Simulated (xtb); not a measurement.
# One shape, several levels: doublet [C2H5GaO2]+

Aim: a comparison of 3 runs (GFN2-xTB, GFN0-xTB, GFN1-xTB) of doublet [C2H5GaO2]+. 

The results are computed with xtb 6.7.1.

7 further runs of the same task are left out: 7 set aside as unsound or not needed.

## 1. The structure to begin with

[C2H5GaO2]+ has 10 atoms, charge +1, and is taken as a doublet. As SMILES of the parent species, `OC(O)=[CH][GaH2]`. The shape comes from GFN2-xTB, which is rough for such elements, and wasn't checked as a minimum. This is one conformer, not always the lowest. That shape belongs to the parent species and isn't relaxed for this state.

Bond lengths: O1–C2 1.390 Å, C2–O3 1.361 Å, C2–C4 1.328 Å, C4–Ga5 2.000 Å, O1–H6 0.968 Å, O3–H7 0.963 Å, C4–H8 1.081 Å, Ga5–H9 1.559 Å, Ga5–H10 1.559 Å. Some angles: O1–C2–O3 110.8°, O1–C2–C4 116.7°, O3–C2–C4 132.5°, C2–C4–Ga5 95.0°, C2–O1–H6 109.1°, C2–O3–H7 110.2°, C2–C4–H8 119.5°, Ga5–C4–H8 145.5°, C4–Ga5–H9 121.6°, C4–Ga5–H10 121.2°.

## 2. Energy and forces at GFN2-xTB (run 1)

struc.tmol reads:

```
$coord
     -1.407524709405      0.607395770977     -1.735524472856  o
      0.073718216122     -1.262280359466     -0.634097601118  c
     -0.010847027955     -3.427169505099     -2.018888905244  o
      1.263187428006     -0.654185389823      1.491145090420  c
     -0.055822509721      2.885800764916      1.609196281425  ga
     -2.171370906240     -0.053894989074     -3.260079921159  h
      1.020697771694     -4.709764420405     -1.243137433824  h
      2.428978371549     -2.046989132717      2.424613104201  h
     -2.555495535593      3.554593737682      3.017911518289  h
      1.414478901544      5.106493523009      0.348862339867  h
$end
```

The run is started by

```console
$ xtb struc.tmol --chrg 1 -u 1 --grad --json > xtb.out
```

The log of the run:

```text
* xtb version 6.7.1
[...]
          :  # basis functions                  31          :
[...]
          :  # electrons                        27          :
[...]
          :  Hamiltonian                  GFN2-xTB          :
[...]
          :  net charge                          1          :
          :  unpaired electrons                  1          :
[...]
   *** convergence criteria satisfied after 17 iterations ***
[...]
         ::                     SUMMARY                     ::
         :::::::::::::::::::::::::::::::::::::::::::::::::::::
         :: total energy             -15.615852573264 Eh    ::
         :: gradient norm              0.091136821513 Eh/a0 ::
         :: HOMO-LUMO gap              4.919328992508 eV    ::
         ::.................................................::
         :: SCC energy               -15.748959814457 Eh    ::
         :: -> isotropic ES            0.139199314852 Eh    ::
         :: -> anisotropic ES         -0.003460976107 Eh    ::
         :: -> anisotropic XC          0.001208988086 Eh    ::
         :: -> dispersion             -0.004723799335 Eh    ::
         :: repulsion energy           0.133107241193 Eh    ::
         :: add. restraining           0.000000000000 Eh    ::
         :: total charge               1.000000000000 e     ::
         :::::::::::::::::::::::::::::::::::::::::::::::::::::
[...]
        14        1.0802           -0.6069533             -16.5160 (HOMO)
        15                         -0.4261713             -11.5967 (LUMO)
[...]
          | TOTAL ENERGY              -15.615852573264 Eh   |
          | GRADIENT NORM               0.091136821513 Eh/α |
          | HOMO-LUMO GAP               4.919328992508 eV   |
           -------------------------------------------------
[...]
```

Standard error:

```text
normal termination of xtb
```

Run time: 0.022 s. Hardware: 1 thread of Arm Neoverse V2, shared host.

## 3. Energy and gradient at GFN0-xTB (run 2)

xtb.inp reads:

```
$chrg 1
$spin 1
$end
```

struc.xyz reads:

```xyz
10

O     -0.74483000     0.32142000    -0.91840000
C      0.03901000    -0.66797000    -0.33555000
O     -0.00574000    -1.81358000    -1.06835000
C      0.66845000    -0.34618000     0.78908000
Ga    -0.02954000     1.52710000     0.85155000
H     -1.14904000    -0.02852000    -1.72516000
H      0.54013000    -2.49230000    -0.65784000
H      1.28536000    -1.08322000     1.28305000
H     -1.35231000     1.88101000     1.59701000
H      0.74851000     2.70224000     0.18461000
```

The run is started by

```console
$ xtb struc.xyz --gfn 0 --grad --input xtb.inp > xtb.out
```

The log of the run:

```text
* xtb version 6.7.1
[...]
          :  # basis functions                  36          :
[...]
          :  # electrons                        27          :
[...]
 Zeroth order Hamiltonian       ...        0 min,  0.000 sec ( 15.299%)
[...]
         ::                     SUMMARY                     ::
         :::::::::::::::::::::::::::::::::::::::::::::::::::::
         :: total energy             -13.026283017805 Eh    ::
         :: gradient norm              0.118922277404 Eh/a0 ::
         :: HOMO-LUMO gap              4.907324703716 eV    ::
         ::.................................................::
         :: H0 energy                -14.404975650910 Eh    ::
         :: repulsion energy           0.130510523380 Eh    ::
         :: electrostat energy         1.272138606578 Eh    ::
         :: -> Gsolv                   0.000000000000 Eh    ::
         ::    -> Gsasa                0.000000000000 Eh    ::
         ::    -> Gshift               0.000000000000 Eh    ::
         :: dispersion energy         -0.002110609010 Eh    ::
         :: short-range corr.         -0.021845887843 Eh    ::
         :: add. restraining           0.000000000000 Eh    ::
         :: total charge               1.000000000000 e     ::
         :::::::::::::::::::::::::::::::::::::::::::::::::::::
[...]
        14        1.0000           -0.3974832             -10.8161 (HOMO)
        15                         -0.2171423              -5.9087 (LUMO)
[...]
          | TOTAL ENERGY              -13.026283017805 Eh   |
          | GRADIENT NORM               0.118922277404 Eh/α |
          | HOMO-LUMO GAP               4.907324703716 eV   |
           -------------------------------------------------
[...]
```

Standard error:

```text
normal termination of xtb
```

Wall time 0.017 s (1 thread of Arm Neoverse V2, shared host).

## 4. Energy and forces at GFN1-xTB (run 3)

.CHRG reads:

```
1
```

.UHF reads:

```
1
```

coord reads:

```
$coord angs
    -0.7448300     0.3214200    -0.9184000  O
     0.0390100    -0.6679700    -0.3355500  C
    -0.0057400    -1.8135800    -1.0683500  O
     0.6684500    -0.3461800     0.7890800  C
    -0.0295400     1.5271000     0.8515500  Ga
    -1.1490400    -0.0285200    -1.7251600  H
     0.5401300    -2.4923000    -0.6578400  H
     1.2853600    -1.0832200     1.2830500  H
    -1.3523100     1.8810100     1.5970100  H
     0.7485100     2.7022400     0.1846100  H
$end
```

The run is started by

```console
$ xtb --json --grad --gfn1 -- coord > xtb.out 2> xtb.err
```

The log of the run:

```text
* xtb version 6.7.1
[...]
          :  # basis functions                  36          :
[...]
          :  # electrons                        27          :
[...]
          :  Hamiltonian                  GFN1-xTB          :
[...]
          :  net charge                          1          :
          :  unpaired electrons                  1          :
[...]
   *** convergence criteria satisfied after 14 iterations ***
[...]
         ::                     SUMMARY                     ::
         :::::::::::::::::::::::::::::::::::::::::::::::::::::
         :: total energy             -17.107390266954 Eh    ::
         :: gradient norm              0.113246679471 Eh/a0 ::
         :: HOMO-LUMO gap              5.029158584674 eV    ::
         ::.................................................::
         :: SCC energy               -17.246511814885 Eh    ::
         :: -> electrostatic           0.156792329835 Eh    ::
         :: repulsion energy           0.142000798818 Eh    ::
         :: dispersion energy         -0.002879250887 Eh    ::
         :: halogen bond corr.         0.000000000000 Eh    ::
         :: add. restraining           0.000000000000 Eh    ::
         :: total charge               1.000000000019 e     ::
         :::::::::::::::::::::::::::::::::::::::::::::::::::::
[...]
        14        1.0014           -0.6225470             -16.9404 (HOMO)
        15                         -0.4377289             -11.9112 (LUMO)
[...]
          | TOTAL ENERGY              -17.107390266954 Eh   |
          | GRADIENT NORM               0.113246679471 Eh/α |
          | HOMO-LUMO GAP               5.029158584674 eV   |
           -------------------------------------------------
[...]
```

Standard error:

```text
normal termination of xtb
```

It took 0.021 s on 1 thread of Arm Neoverse V2, shared host.

## 5. The series

| run | level | energy (Eh) | HOMO energy (eV) | LUMO energy (eV) | dispersion energy (kJ/mol) | wall time |
| --- | --- | --- | --- | --- | --- | --- |
| 1 | GFN2-xTB | -15.615853 | -16.52 | -11.60 | -12.40 | 0.022 s |
| 2 | GFN0-xTB | -13.026283 | -10.82 | -5.91 | -5.54 | 0.017 s |
| 3 | GFN1-xTB | -17.107390 | -16.94 | -11.91 | -7.56 | 0.021 s |

## 6. Summary of results

| quantity | value |
| --- | --- |
| run 3: total energy | -17.10739 Eh |
| run 3: HOMO energy (partly filled) | -16.94 eV |
| run 3: LUMO energy | -11.91 eV |
| run 3: dispersion energy | -7.56 kJ/mol |
| run 3: largest force on an atom | 4.498 eV/Å |

What this shows: Force-field and semi-empirical energies have zeros of their own, so their totals don't compare. All runs together took 0.06 s, the longest 0.022 s.
